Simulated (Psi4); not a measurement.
# B2H4F2 (SMILES [BH2-]1[F+][BH2-][F+]1) at PBE0/cc-pVDZ

Aim: the vertical singlet–triplet gap of B2H4F2 at PBE0/cc-pVDZ, from 2 runs. The job is set up through a QCSchema input.

The calculation is run with Psi4 1.11.

**1. The molecule**

B2H4F2 has 8 atoms, charge 0, and is taken as a singlet. SMILES: `[BH2-]1[F+][BH2-][F+]1`. The coordinates come from a PBE0-D4/def2-TZVP relaxation.

Bond lengths: B1–F2 1.538 Å, F2–B3 1.538 Å, B1–F4 1.538 Å, B3–F4 1.538 Å, B1–H5 1.190 Å, B1–H6 1.190 Å, B3–H7 1.190 Å, B3–H8 1.190 Å. Some angles: B1–F2–B3 91.9°, F2–B1–F4 88.1°, F2–B3–F4 88.1°, B1–F4–B3 91.9°, F2–B1–H5 110.0°, F2–B1–H6 110.0°, F4–B1–H5 110.0°, F4–B1–H6 110.0°, F2–B3–H7 110.0°, F2–B3–H8 110.0°.

**2. A single-point energy at PBE0/cc-pVDZ**

Contents of b2f2h4.json:

```json
{
  "schema_name": "qcschema_input",
  "schema_version": 1,
  "molecule": {
    "schema_name": "qcschema_molecule",
    "schema_version": 2,
    "symbols": ["B", "F", "B", "F", "H", "H", "H", "H"],
    "geometry": [-0.92218635, 1.79013756, -0.55520154, 1.20432246, 1.0128932, 1.26725034, 0.92218635, -1.78994859, 0.55539051, -1.2033776, -1.01270423, -1.2681952, -0.06803014, 2.94287049, -2.28713553, -2.72158356, 2.47251766, 0.60849181, 2.72158356, -2.47384047, -0.60773592, 0.0668963, -2.94192563, 2.28713553],
    "molecular_charge": 0,
    "molecular_multiplicity": 1,
    "fix_symmetry": "c1"
  },
  "driver": "energy",
  "model": {
    "method": "pbe0",
    "basis": "cc-pVDZ"
  },
  "keywords": {
    "puream": true,
    "e_convergence": 1e-09,
    "d_convergence": 1e-08,
    "scf_type": "pk",
    "dft_radial_points": 99,
    "dft_spherical_points": 590
  }
}
```

Started as:

```bash
$ psi4 --qcschema b2f2h4.json -n 1 --memory 2200MB
```

stdout:

```text
[...]
  Running in c1 symmetry.
[...]
  Nuclear repulsion =  118.500675984207234
[...]
  Multiplicity = 1
[...]
  Nalpha       = 16
  Nbeta        = 16
[...]
    Number of basis functions: 76
[...]
   @RKS iter   1:  -251.54455473139106   -5.67298e-01   3.28083e-03 ADIIS/DIIS
[...]
   @RKS iter  10:  -251.58062497385430   -9.66338e-13   6.13134e-10 DIIS
[...]
    Orbital Energies [Eh]
    ---------------------
    Doubly Occupied:
       1A    -24.849175     2A    -24.849138     3A     -6.870873
       4A     -6.870828     5A     -1.327617     6A     -1.270355
       7A     -0.654044     8A     -0.640339     9A     -0.583489
      10A     -0.559937    11A     -0.489752    12A     -0.487667
      13A     -0.471565    14A     -0.416317    15A     -0.373033
      16A     -0.332995
[...]
  @RKS Final Energy:  -251.58062497385430
   => Energetics <=
    Nuclear Repulsion Energy =            118.5006759842072341
    One-Electron Energy =                -581.6817911282950035
    Two-Electron Energy =                 234.5806837853423303
    DFT Exchange-Correlation Energy =     -22.9801936151088704
    Empirical Dispersion Energy =           0.0000000000000000
    VV10 Nonlocal Energy =                  0.0000000000000000
    Total Energy =                       -251.5806249738542988
[...]
 Multipole Moments:
 ------------------------------------------------------------------------------------
     Multipole            Electronic (a.u.)      Nuclear  (a.u.)        Total (a.u.)
 ------------------------------------------------------------------------------------
 L = 1.  Multiply by 2.5417464519 to convert [e a0] to [Debye]
 Dipole X            :          0.0010190           -0.0010280           -0.0000090
 Dipole Y            :          0.0006074           -0.0003753            0.0002321
 Dipole Z            :         -0.0006041            0.0007458            0.0001417
 Magnitude           :                                                    0.0002721
[...]
```

The result, in JSON:

```text
{
 "driver": "energy",
 "model": {
  "method": "pbe0",
  "basis": "cc-pVDZ"
 },
 "success": true,
 "return_result": -251.5806249738543,
 "properties": {
  "calcinfo_nbasis": 76,
  "calcinfo_nmo": 76,
  "calcinfo_nalpha": 16,
  "calcinfo_nbeta": 16,
  "calcinfo_natom": 8,
  "nuclear_repulsion_energy": 118.50067598420723,
  "return_energy": -251.5806249738543,
  "scf_one_electron_energy": -581.681791128295,
  "scf_two_electron_energy": 234.58068378534233,
  "scf_xc_energy": -22.98019361510887,
  "scf_dipole_moment": [-9.012311137854279e-06, 0.0002320967892612824, 0.00014173743761247692],
  "scf_total_energy": -251.5806249738543,
  "scf_iterations": 10
 }
}
```

Run time: 10 s. Hardware: 1 thread of Intel Xeon 6975P-C (Granite Rapids), shared host; peak memory 1.2 GiB.

**3. The triplet, same level**

Contents of job.json:

```json
{
 "schema_name": "qcschema_input",
 "schema_version": 1,
 "molecule": {
  "schema_name": "qcschema_molecule",
  "schema_version": 2,
  "symbols": ["B", "F", "B", "F", "H", "H", "H", "H"],
  "geometry": [-0.92218635, 1.79013756, -0.55520154, 1.20432246, 1.0128932, 1.26725034, 0.92218635, -1.78994859, 0.55539051, -1.2033776, -1.01270423, -1.2681952, -0.06803014, 2.94287049, -2.28713553, -2.72158356, 2.47251766, 0.60849181, 2.72158356, -2.47384047, -0.60773592, 0.0668963, -2.94192563, 2.28713553],
  "molecular_charge": 0,
  "molecular_multiplicity": 3,
  "fix_symmetry": "c1"
 },
 "driver": "energy",
 "model": {
  "method": "pbe0",
  "basis": "cc-pVDZ"
 },
 "keywords": {
  "reference": "uks",
  "puream": true,
  "e_convergence": 1e-09,
  "d_convergence": 1e-08,
  "scf_type": "pk",
  "dft_radial_points": 99,
  "dft_spherical_points": 590,
  "maxiter": 100,
  "scf_properties": ["DIPOLE", "MAYER_INDICES", "QUADRUPOLE"]
 }
}
```

Started as:

```bash
$ psi4 --qcschema job.json -n 1 --memory 2200MB
```

stdout:

```text
[...]
  Running in c1 symmetry.
[...]
  Nuclear repulsion =  118.500675984207234
[...]
  Multiplicity = 3
[...]
  Nalpha       = 17
  Nbeta        = 15
[...]
    Number of basis functions: 76
[...]
   @UKS iter   1:  -251.26142983265936   -2.84173e-01   3.33936e-03 ADIIS/DIIS
[...]
   @UKS iter  12:  -251.31095678536437   -7.75913e-12   5.35181e-09 DIIS
[...]
   @S^2 Observed:                2.003653090E+00
[...]
    Orbital Energies [Eh]
    ---------------------
    Alpha Occupied:
       1A    -24.878708     2A    -24.878691     3A     -6.869394
       4A     -6.869324     5A     -1.348905     6A     -1.293100
       7A     -0.672837     8A     -0.657915     9A     -0.599636
      10A     -0.589771    11A     -0.520768    12A     -0.508423
      13A     -0.505983    14A     -0.445955    15A     -0.413729
      16A     -0.374092    17A     -0.075378
    Alpha Virtual:
      18A      0.054680    19A      0.064456    20A      0.117854
      21A      0.137492    22A      0.151812    23A      0.184409
      24A      0.196080    25A      0.225531    26A      0.300567
[...]
  @UKS Final Energy:  -251.31095678536437
   => Energetics <=
    Nuclear Repulsion Energy =            118.5006759842072341
    One-Electron Energy =                -581.0478782408474672
    Two-Electron Energy =                 234.1253292619946080
    DFT Exchange-Correlation Energy =     -22.8890837907187468
    Empirical Dispersion Energy =           0.0000000000000000
    VV10 Nonlocal Energy =                  0.0000000000000000
    Total Energy =                       -251.3109567853643682
  UHF NO Occupations:
  HONO-2 :   15  A 1.9992485
  HONO-1 :   16  A 1.0000000
[...]
 Multipole Moments:
 ------------------------------------------------------------------------------------
     Multipole            Electronic (a.u.)      Nuclear  (a.u.)        Total (a.u.)
 ------------------------------------------------------------------------------------
 L = 1.  Multiply by 2.5417464519 to convert [e a0] to [Debye]
 Dipole X            :          0.0010457           -0.0010280            0.0000177
 Dipole Y            :          0.0001259           -0.0003753           -0.0002493
 Dipole Z            :         -0.0006546            0.0007458            0.0000911
 Magnitude           :                                                    0.0002661
 L = 2.  Multiply by 1.3450342976 to convert [e a0^2] to [Debye ang]
 Quadrupole XX       :        -68.1355544           49.4140045          -18.7215499
 Quadrupole XY       :          7.7708472           -8.4198277           -0.6489805
[...]
```

The result, in JSON:

```text
{
 "driver": "energy",
 "model": {
  "method": "pbe0",
  "basis": "cc-pVDZ"
 },
 "success": true,
 "return_result": -251.31095678536437,
 "properties": {
  "calcinfo_nbasis": 76,
  "calcinfo_nmo": 76,
  "calcinfo_nalpha": 17,
  "calcinfo_nbeta": 15,
  "calcinfo_natom": 8,
  "nuclear_repulsion_energy": 118.50067598420723,
  "return_energy": -251.31095678536437,
  "scf_one_electron_energy": -581.0478782408475,
  "scf_two_electron_energy": 234.1253292619946,
  "scf_xc_energy": -22.889083790718747,
  "scf_dipole_moment": [1.7694493291101066e-05, -0.0002493467987454423, 9.113997256571249e-05],
  "scf_total_energy": -251.31095678536437,
  "scf_iterations": 12
 }
}
```

Wall time 18 s (1 thread of Intel Xeon 6975P-C (Granite Rapids), shared host); peak memory 1.2 GiB.

**4. Outcome**

Level: PBE0/cc-pVDZ.

| quantity | value |
| --- | --- |
| singlet: total energy | -251.58062 Eh |
| singlet: dipole moment | 0.00 D |
| singlet: HOMO energy | -9.06 eV |
| singlet: LUMO energy | 0.32 eV |
| singlet: HOMO–LUMO gap | 9.38 eV |
| triplet: total energy | -251.31096 Eh |
| triplet: dipole moment | 0.00 D |
| triplet: HOMO energy (highest over α and β) | -2.05 eV |
| triplet: ⟨S²⟩ | 2.004 |
| vertical energy of the triplet above the singlet | 7.338 eV |

At this shape the triplet lies 7.34 eV (169 kcal/mol) above the singlet.
